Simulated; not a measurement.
# Ga5N: from a guess to a relaxed structure, part 2 of 3

Where does this trial cell of Ga5N go when cell and atoms are let free?

DFT PBE, scalar-relativistic, plane waves, PAW.

**5. Final relaxation**

The end of the coarse run is made exact in the group found at a tolerance of 0.06 Å and reduced to its primitive cell.

input.yaml reads:

```yaml
crystal:
  lattice:
    - [0.0, 3.8162606048, 3.8162606048]
    - [3.8162606048, 0.0, 3.8162606048]
    - [3.8162606048, 3.8162606048, 0.0]
  atoms:
    - { symbol: Ga, position: [0.75, 0.75, 0.75] }
    - { symbol: Ga, position: [0.3748556489, 0.3748556489, 0.8754330533] }
    - { symbol: Ga, position: [0.3748556489, 0.8754330533, 0.3748556489] }
    - { symbol: Ga, position: [0.8754330533, 0.3748556489, 0.3748556489] }
    - { symbol: Ga, position: [0.3748556489, 0.3748556489, 0.3748556489] }
    - { symbol: "N", position: [0.0, 0.0, 0.0], spin: 1.66 }
basis:
  ecutwfc: 420
kpoints:
  mp_grid: { grid: [8, 8, 8] }
hamiltonian:
  xc: pbe
scf:
  occupations: { method: gaussian, width: 0.1 }
output:
  forces: true
  stress: true
  eigenvalues: true
  populations: true
  write_density: true
  write_potential: true
  elf: true
  volumetric_format: npy
magnetization:
  spin_polarized: true
relax:
  adjacent_minimum: "off"
  f_tol: 0.01
  max_steps: 80
  cell: { stress_tol: 0.05 }
```

Command:

```sh
dft run input.yaml --threads 1 --pin off --max-ram 2560MiB --backend cpu --events-out ev --progress --plain --runs-dir out
```

Standard output:

```text
Warning: RAYON_NUM_THREADS=1 ignored (pool sized by the plan → 1); use --threads N
Engine: dft, x86_64-unknown-linux-gnu
Pseudopotentials: kind: paw
Pseudopotential: Ga, paw, valence charge 13, recommended cutoff 420 eV (normal), Ga.paw
Pseudopotential: N, paw, valence charge 5, recommended cutoff 420 eV (normal), N.paw
Functional definition: PBE
  parameter kappa = 0.804
  parameter beta = 0.06672455060314922
  exchange = pbe_x(kappa = kappa, mu = beta*pi^2/3)
  correlation = pbe_c(beta = beta)
Crystal: 6 atoms, lattice volume = 111.159 Å³
Basis set: ecut = 420 eV, 2109 PW (Γ), exchange–correlation on 80×80×80 points (8 copies of the dense FFT grid, shifted against one another)
Bands: 43, of which v1, the nominal top of the filled ones, is band 35 counted from 1 (34 counted from 0)
Symmetry: 24 space group operations
Space group: F-43m (ITA 216), of the structure as read, at distance tolerance 4.8e-5 Å
Magnetic group: BNS 216.74 (UNI 1576), of the structure as read, at distance tolerance 4.8e-5 Å
k-points: 29 of 512 (time reversal used)
Non-local potential: Ga, projectors of the file, l = 0: 2, l = 1: 2, l = 2: 3, l = 3: 1
Non-local potential: N, projectors of the file, l = 0: 2, l = 1: 2, l = 2: 1
PAW form: soft (Blöchl's): semilocal exchange-correlation on the pseudo side does not see the compensation charge
PAW one-centre angular grid: Ga, 590 points (default); XC on 64 Gauss nodes
PAW one-centre angular grid: N, 110 points (default); XC on 64 Gauss nodes
Starting moments: Σ|m| = 1.66 μB on 1 of 6 sites
Initial wavefunctions: pseudopotential atomic-orbital guess
Functional: x = pbe(κ = 0.804, μ = 0.2195149727645171), c = pbe(β = 0.06672455060314922)
SCF iter   1: F=—  HF=-19295.387564 eV  |F-HF|=—  |Δ(HF+E_count)|=         —  Δρ=3.98e-2 (↑3.98e-2 ↓3.12e-2)  dr2=1.01e1  dr2_m=2.68e-2  M=1.502 μB ∫|m|=1.639 μB  β_m=0.30  ethr=3.10e-3  ⟨swp⟩=5.8  Hψ=8398  notcnv=0
preconditioner: auto → Kerker (q_TF=auto, 2.526 Å⁻¹)  [metal: Δε(μ)=0.014 eV  Ē_g=15.266 eV  σ=0.100 eV  W_gap=0.08  n_scr=26 (ndim 8)  ℏωp=29.5 eV  f_vac=0.000  D(μ)=2.95/eV (n_scr^D=14)]
spin=Collinear: Kerker preconditioning applied to the charge; magnetization (m = ρ↑ − ρ↓) channel mixes plain (no charge-response kernel on spin).
SCF iter   2: F=—  HF=-19294.252251 eV  |F-HF|=—  |Δ(HF+E_count)|=    1.14e0  Δρ=1.24e-2 (↑1.07e-2 ↓1.24e-2)  dr2=7.23e-1  dr2_m=1.54e-2  M=1.617 μB ∫|m|=1.780 μB  β_m=1.00  ethr=3.10e-3  ⟨swp⟩=2.2  Hψ=3907  notcnv=0  defer=87
SCF iter   3: F=—  HF=-19294.171448 eV  |F-HF|=—  |Δ(HF+E_count)|=   8.08e-2  Δρ=8.03e-3 (↑8.03e-3 ↓7.23e-3)  dr2=2.82e-1  dr2_m=1.73e-3  M=1.602 μB ∫|m|=1.819 μB  β_m=1.00  ethr=1.03e-3  ⟨swp⟩=1.5  Hψ=2589  notcnv=0  defer=102
SCF iter   4: F=—  HF=-19294.085162 eV  |F-HF|=—  |Δ(HF+E_count)|=   8.63e-2  Δρ=3.05e-3 (↑3.05e-3 ↓2.61e-3)  dr2=2.50e-2  dr2_m=1.59e-4  M=1.598 μB ∫|m|=1.823 μB  β_m=0.30  ethr=4.02e-4  ⟨swp⟩=2.0  Hψ=3391  notcnv=0  defer=102
Mixer restart at iter 4: flushing history
spin-set hold released at iteration 4 (site moments contracting): the magnetisation degrees of freedom join the quasi-Newton model from the next iteration; the mixer history was flushed
SCF iter   5: F=—  HF=-19294.088376 eV  |F-HF|=—  |Δ(HF+E_count)|=   3.21e-3  Δρ=2.00e-3 (↑2.00e-3 ↓1.91e-3)  dr2=7.27e-3  dr2_m=1.81e-4  M=1.586 μB ∫|m|=1.814 μB  β_m=0.50  ethr=3.57e-5  ⟨swp⟩=1.7  Hψ=2660  notcnv=0  defer=99
SCF iter   6: F=—  HF=-19294.092429 eV  |F-HF|=—  |Δ(HF+E_count)|=   4.05e-3  Δρ=1.01e-3 (↑1.01e-3 ↓7.86e-4)  dr2=4.39e-3  dr2_m=3.16e-5  M=1.588 μB ∫|m|=1.816 μB  β_m=0.53  ethr=1.04e-5  ⟨swp⟩=1.9  Hψ=2587  notcnv=0  defer=99
SCF iter   7: F=—  HF=-19294.092467 eV  |F-HF|=—  |Δ(HF+E_count)|=   3.83e-5  Δρ=2.40e-4 (↑2.40e-4 ↓2.35e-4)  dr2=3.84e-4  dr2_m=1.36e-5  M=1.581 μB ∫|m|=1.809 μB  β_m=0.77  ethr=6.27e-6  ⟨swp⟩=1.7  Hψ=2553  notcnv=0  defer=99
SCF iter   8: F=—  HF=-19294.092550 eV  |F-HF|=—  |Δ(HF+E_count)|=   8.24e-5  Δρ=1.19e-4 (↑1.19e-4 ↓1.04e-4)  dr2=2.49e-5  dr2_m=6.51e-6  M=1.577 μB ∫|m|=1.805 μB  β_m=0.67  ethr=5.48e-7  ⟨swp⟩=3.0  Hψ=4497  notcnv=0  defer=99
SCF iter   9: F=—  HF=-19294.092526 eV  |F-HF|=—  |Δ(HF+E_count)|=   2.38e-5  Δρ=7.56e-5 (↑5.09e-5 ↓7.56e-5)  dr2=3.97e-6  dr2_m=3.45e-6  M=1.575 μB ∫|m|=1.802 μB  β_m=0.83  ethr=3.56e-8  ⟨swp⟩=2.0  Hψ=4482  notcnv=0  defer=99
SCF iter  10: F=—  HF=-19294.092532 eV  |F-HF|=—  |Δ(HF+E_count)|=   5.71e-6  Δρ=4.53e-5 (↑2.56e-5 ↓4.53e-5)  dr2=2.11e-6  dr2_m=1.18e-6  M=1.574 μB ∫|m|=1.801 μB  β_m=0.92  ethr=5.67e-9  ⟨swp⟩=2.0  Hψ=4437  notcnv=0  defer=99
SCF iter  11: F=—  HF=-19294.092533 eV  |F-HF|=—  |Δ(HF+E_count)|=   1.21e-6  Δρ=1.69e-5 (↑4.71e-6 ↓1.69e-5)  dr2=8.91e-7  dr2_m=8.63e-8  M=1.574 μB ∫|m|=1.800 μB  β_m=0.96  ethr=3.02e-9  ⟨swp⟩=2.0  Hψ=2988  notcnv=0  defer=99
SCF iter  12: F=-19294.092533 eV  HF=-19294.092533 eV  |F-HF|=7.48e-8  |Δ(HF+E_count)|=   3.42e-9  Δρ=4.10e-6 (↑1.73e-6 ↓4.10e-6)  dr2=8.14e-8  dr2_m=2.46e-9  M=1.574 μB ∫|m|=1.800 μB  ethr=1.43e-10  ⟨swp⟩=11.4  Hψ=16394  notcnv=0
SCF 1 converged in 12 iterations: F = -19294.092533 eV  dr2 = 8.14e-8
relax step   1: F+E_penalty+E_count = -19294.09253279 eV  Δ(F+E_penalty+E_count) = +0.000e0 eV  max|allowed force component| = 3.398e-2 eV/Å  Δτ_max = 0.0000 Å  P = +0.112 GPa  Ω = 111.159 Å³  (12 SCF iters, dr2 threshold 1.00e-7 eV, accepted)
[... 15 lines left out ...]
relax step   2: F+E_penalty+E_count = -19294.09282392 eV  Δ(F+E_penalty+E_count) = -2.911e-4 eV  max|allowed force component| = 1.219e-3 eV/Å  Δτ_max = 0.0033 Å  P = +0.027 GPa  Ω = 111.381 Å³  energy of the carried Pulay correction = -1.742e-4 eV  (7 SCF iters, dr2 threshold 7.22e-8 eV, accepted)
[... 12 lines left out ...]
relax step   3: F+E_penalty+E_count = -19294.09303220 eV  Δ(F+E_penalty+E_count) = -2.083e-4 eV  max|allowed force component| = 1.216e-3 eV/Å  Δτ_max = 0.0000 Å  P = +0.028 GPa  Ω = 111.381 Å³  stress off target by 2.80e-2 GPa  SCF on the basis re-selected at this cell (its energy is not comparable with the rows above)  (7 SCF iters)
basis re-selected at this cell: Δ(F+E_penalty+E_count) = -2.083e-4 eV, ΔP = +0.001 GPa vs the last step (what re-selecting the basis moved, of the pressure what is left beyond the Pulay correction that the steps carried, after the strain that the cell walked since its last selection, with what the two solves' SCF thresholds leave and, on support functions, any second-order correction that the steps lacked; it is no measure of the basis error at this ecutwfc). This SCF's stress stands 2.80e-2 GPa from its target on what of the cell is left free (relax.cell.stress_tol is 5.00e-2 GPa) and its largest allowed force component is 1.22e-3 eV/Å (relax.f_tol is 1.00e-2 eV/Å): within both
SCF converged after 7 iterations
Magnetization: 1.5789 μB (35.7895 up, 34.2105 down)
Absolute magnetization: 1.7975 μB (∫|ρ↑−ρ↓|, with the PAW one-centre terms)
Spin contamination: 0.2223 ħ² per cell (⟨S²⟩ above its minimum at these occupations)
Per-site moments (μB) at R_I (Å): [(0.020755950494522984, 1.3065049306210528), (0.0018569361807825912, 1.1103861854684944), (0.0018569361807826358, 1.1103861854684944), (0.0018569361807827792, 1.1103861854684944), (0.001856936180782611, 1.1103861854684944), (1.5671914148656694, 1.3057615944211496)]
Free energy (F): -19294.093032 eV
Harris-Foulkes:  -19294.093032 eV  (|F-HF|=4.00e-11)
Internal energy: -19294.077365 eV  (E = F + TS)
E sigma→0 (E₀):  -19294.085198 eV
Entropy (-TS):   -0.015668 eV (-2.611 meV/atom)
Fermi energy:    8.249415 eV
--- Per-component energies (eV) ---
  E_band       = -265.410190
  E_kinetic    = 691.761925
  E_local      = -9777.744356  (includes V_loc(G=0)·N_el)
  E_nonlocal   = 2157.448216
  E_hartree    = 4533.650124
  E_xc         = -403.667936
  E_vxc        = -362.224130  (∫ρ·V_xc dr)
  E_paw        = -10051.290243  (= ΣΔE_a)
  E_vpaw       = -2041.951414  (= ΣTr[D̂ρ^β])
  E_aug_tail   = -0.000360  (compensation charges beyond the density's cutoff)
  E_ewald      = -6444.234734
  E_smearing   = -0.015668  (= −TS)
  E_closure    = 0.000000  (closes the sum)
  Σ components = -19294.093032   (vs F -19294.093032, Δ=0.00e0)
--- Forces (eV/Å), atoms counted from 1 ---
  atom   1  Ga    -0.00000000    -0.00000000    -0.00000000
  atom   2  Ga    -0.00121557    -0.00121557     0.00121557
  atom   3  Ga    -0.00121557     0.00121557    -0.00121557
  atom   4  Ga     0.00121557    -0.00121557    -0.00121557
  atom   5  Ga     0.00121557     0.00121557     0.00121557
  atom   6  N     -0.00000000    -0.00000000    -0.00000000
  max |Σ_I F_I| component: 1.90e-16 eV/Å
--- Stress (GPa, compression-positive) ---
        0.028040      -0.000000      -0.000000
       -0.000000       0.028040       0.000000
       -0.000000       0.000000       0.028040
  P = ⅓ Tr σ = 0.0280 GPa (0.280 kbar)
--- Band table (eV; the first three rows and the last of 58) ---
  k-point 0 ↑: bands = ["-7.1867", "-6.9824", "-6.9824", "-6.9824", "-6.9427", "-6.9427", "-6.7739", "-6.7739", "-6.7739", "-6.6124", "-6.6124", "-6.6078", "-6.6078", "-6.6078", "-6.5700", "-6.5700", "-6.5700", "-6.4908", "-6.4908", "-6.4846", "-6.4846", "-6.4846", "-6.4133", "-6.4133", "-6.4133", "-5.3929", "-1.7786", "3.7628", "5.0989", "5.0989", "5.0989", "5.1760", "5.5590", "5.5590", "5.5590", "6.9848", "6.9848", "6.9848", "8.8687", "8.8687", "12.3441", "12.3441", "12.3441"]
[... 3 lines left out ...]
--- Relaxed structure (2 steps of the walk, 2 accepted, 1 SCFs on fresh bases) ---
  F+E_penalty+E_count = -19294.09303220 eV   max|allowed force component| = 1.216e-3 eV/Å   (the final SCF, on the basis selected at the relaxed cell)
  cell:  # Å, volume = 111.3807 Å³
    - [7.674904124548983e-34, 3.818797439722834, 3.818797439722834]
    - [3.818797439722834, 1.1751201750865455e-33, 3.818797439722834]
    - [3.818797439722834, 3.818797439722834, 2.7515008977636187e-33]
  atoms:
    - { symbol: Ga, position: [0.7499999999999999, 0.7499999999999999, 0.7499999999999999] }
    - { symbol: Ga, position: [0.37460873444060105, 0.37460873444060105, 0.8761737966781966] }
    - { symbol: Ga, position: [0.37460873444060105, 0.8761737966781966, 0.37460873444060105] }
    - { symbol: Ga, position: [0.8761737966781966, 0.37460873444060105, 0.37460873444060105] }
    - { symbol: Ga, position: [0.37460873444060105, 0.37460873444060105, 0.37460873444060105] }
    - { symbol: N, position: [1.4205033208709773e-20, -4.735011069569874e-21, -4.735011069569845e-21] }
--- Löwdin populations: 6 sites ---
  site symbol       q [e]    m [muB]
     0     Ga     12.8412     0.0098
     1     Ga     12.9037    -0.0316
     2     Ga     12.9037    -0.0316
     3     Ga     12.9037    -0.0316
     4     Ga     12.9037    -0.0316
     5      N      5.3790     1.6899
  spilling = 0.002360 (of n_electrons = 70.000000)
```

Run time: 2.9 min. Hardware: 1 thread of Intel Xeon at 2.50GHz (Skylake/Cascade Lake), shared host; peak memory 0.53 GiB.

Relaxation path:

```csv
step,E - E(step 1) (eV/cell),largest force component (eV/Å),pressure (GPa),volume (Å³)
1,0.0000,0.0340,0.11,111.16
2,-0.0003,0.0012,0.03,111.38
3,-0.0005,0.0012,0.03,111.38
```

Step 1 is the start. Step 3 repeats the geometry before it on a plane-wave basis chosen anew for that cell, so its energy need not be comparable with the rows above.

Lengths and angles in the start's conventional setting:

|  | before | after | change |
| --- | --- | --- | --- |
| a (Å) | 7.633 | 7.638 | +0.1 % |
| b (Å) | 7.633 | 7.638 | +0.1 % |
| c (Å) | 7.633 | 7.638 | +0.1 % |
| volume (Å³/atom) | 18.53 | 18.56 | +0.2 % |
| shortest distance (Å) | 2.695 | 2.692 | -0.1 % |
| space group (0.01 Å) | F-43m | F-43m | same |

The run keeps the 24 symmetry operations of the start, so it could not have lowered the symmetry.

By site:

```tsv
atom	moment in the atom's sphere (μB)	Löwdin electrons
Ga1	0.02	12.84
Ga2	0.00	12.90
Ga3	0.00	12.90
Ga4	0.00	12.90
Ga5	0.00	12.90
N6	1.57	5.38
```

The Löwdin counts miss 0.17 of the 70 electrons, which the atomic orbitals do not span, so they are no charges.

Axes a, b and c in the maps are those of this run's conventional cell (a, b, c = 7.638, 7.638, 7.638 Å).

Density in a lattice plane of the grid's cell (edges 7.64 and 7.64 Å, at 0.125 of the third edge), which holds Ga.

Values in e/Å³, 12 rows by 12 columns:
```
0.17 0.11 0.09 0.30 7.47 7.27 0.34 0.15 0.13 0.09 0.07 0.10
0.07 0.09 0.13 0.35 7.71 7.47 0.32 0.13 0.16 0.20 0.12 0.07
0.13 0.30 0.35 0.26 0.35 0.30 0.13 0.10 0.20 0.37 0.20 0.09
0.32 7.47 7.71 0.35 0.13 0.09 0.07 0.07 0.12 0.20 0.16 0.13
0.34 7.27 7.47 0.30 0.09 0.11 0.17 0.10 0.07 0.10 0.13 0.15
0.26 0.34 0.32 0.13 0.07 0.17 0.33 0.17 0.07 0.13 0.32 0.34
0.34 0.15 0.13 0.09 0.07 0.10 0.17 0.11 0.09 0.30 7.47 7.27
0.32 0.13 0.16 0.20 0.12 0.07 0.07 0.09 0.13 0.35 7.71 7.47
0.13 0.10 0.20 0.37 0.20 0.09 0.13 0.30 0.35 0.26 0.35 0.30
0.07 0.07 0.12 0.20 0.16 0.13 0.32 7.47 7.71 0.35 0.13 0.09
0.17 0.10 0.07 0.10 0.13 0.15 0.34 7.27 7.47 0.30 0.09 0.11
0.33 0.17 0.07 0.13 0.32 0.34 0.26 0.34 0.32 0.13 0.07 0.17
```
Columns run along the first of these edges and rows up along the second, over one cell in 12 and 12 even steps from the bottom left corner. Atoms in the plane (fractional): Ga at (0.13, 0.63), Ga at (0.63, 0.13), Ga at (0.37, 0.87), Ga at (0.87, 0.37).

ELF in the same plane.

Values, 12 rows by 12 columns:
```
0.41 0.19 0.15 0.28 0.09 0.10 0.31 0.33 0.29 0.22 0.10 0.20
0.10 0.15 0.27 0.30 0.09 0.09 0.29 0.29 0.33 0.31 0.26 0.10
0.29 0.28 0.30 0.42 0.30 0.28 0.29 0.22 0.31 0.30 0.31 0.22
0.29 0.09 0.09 0.30 0.27 0.15 0.10 0.10 0.26 0.31 0.33 0.29
0.31 0.10 0.09 0.28 0.15 0.19 0.41 0.20 0.10 0.22 0.29 0.33
0.41 0.31 0.29 0.29 0.10 0.41 0.70 0.41 0.10 0.29 0.29 0.31
0.31 0.33 0.29 0.22 0.10 0.20 0.41 0.19 0.15 0.28 0.09 0.10
0.29 0.29 0.33 0.31 0.26 0.10 0.10 0.15 0.27 0.30 0.09 0.09
0.29 0.22 0.31 0.30 0.31 0.22 0.29 0.28 0.30 0.42 0.30 0.28
0.10 0.10 0.26 0.31 0.33 0.29 0.29 0.09 0.09 0.30 0.27 0.15
0.41 0.20 0.10 0.22 0.29 0.33 0.31 0.10 0.09 0.28 0.15 0.19
0.70 0.41 0.10 0.29 0.29 0.31 0.41 0.31 0.29 0.29 0.10 0.41
```
Columns run along the first of these edges and rows up along the second, over one cell in 12 and 12 even steps from the bottom left corner. Atoms in the plane (fractional): Ga at (0.13, 0.63), Ga at (0.63, 0.13), Ga at (0.37, 0.87), Ga at (0.87, 0.37).

Both are smooth fields of the valence electrons: close to the nuclei they are not physical.

Spin density (up less down) in a lattice plane of the grid's cell (edges 7.64 and 7.64 Å, at 0.125 of the third edge), which holds Ga.

Values in e/Å³, 12 rows by 12 columns:
```
0.04 0.02 0.00 0.00 0.00 0.00 0.00 0.00 0.00 0.00 0.00 0.02
0.00 0.00 0.00 0.00 0.00 0.00 0.00 0.00 0.01 0.00 0.00 0.00
0.00 0.00 0.00 0.00 0.00 0.00 0.00 0.00 0.00 0.00 0.00 0.00
0.00 0.00 0.00 0.00 0.00 0.00 0.00 0.00 0.00 0.00 0.01 0.00
0.00 0.00 0.00 0.00 0.00 0.02 0.04 0.02 0.00 0.00 0.00 0.00
0.00 0.00 0.00 0.00 0.00 0.04 0.09 0.04 0.00 0.00 0.00 0.00
0.00 0.00 0.00 0.00 0.00 0.02 0.04 0.02 0.00 0.00 0.00 0.00
0.00 0.00 0.01 0.00 0.00 0.00 0.00 0.00 0.00 0.00 0.00 0.00
0.00 0.00 0.00 0.00 0.00 0.00 0.00 0.00 0.00 0.00 0.00 0.00
0.00 0.00 0.00 0.00 0.01 0.00 0.00 0.00 0.00 0.00 0.00 0.00
0.04 0.02 0.00 0.00 0.00 0.00 0.00 0.00 0.00 0.00 0.00 0.02
0.09 0.04 0.00 0.00 0.00 0.00 0.00 0.00 0.00 0.00 0.00 0.04
```
Columns run along the first of these edges and rows up along the second, over one cell in 12 and 12 even steps from the bottom left corner. Atoms in the plane (fractional): Ga at (0.13, 0.63), Ga at (0.63, 0.13), Ga at (0.37, 0.87), Ga at (0.87, 0.37).

Outside the cores ELF peaks at 0.85 in the shell around N, 0.7 Å from N.

[end of part 2 of 3]
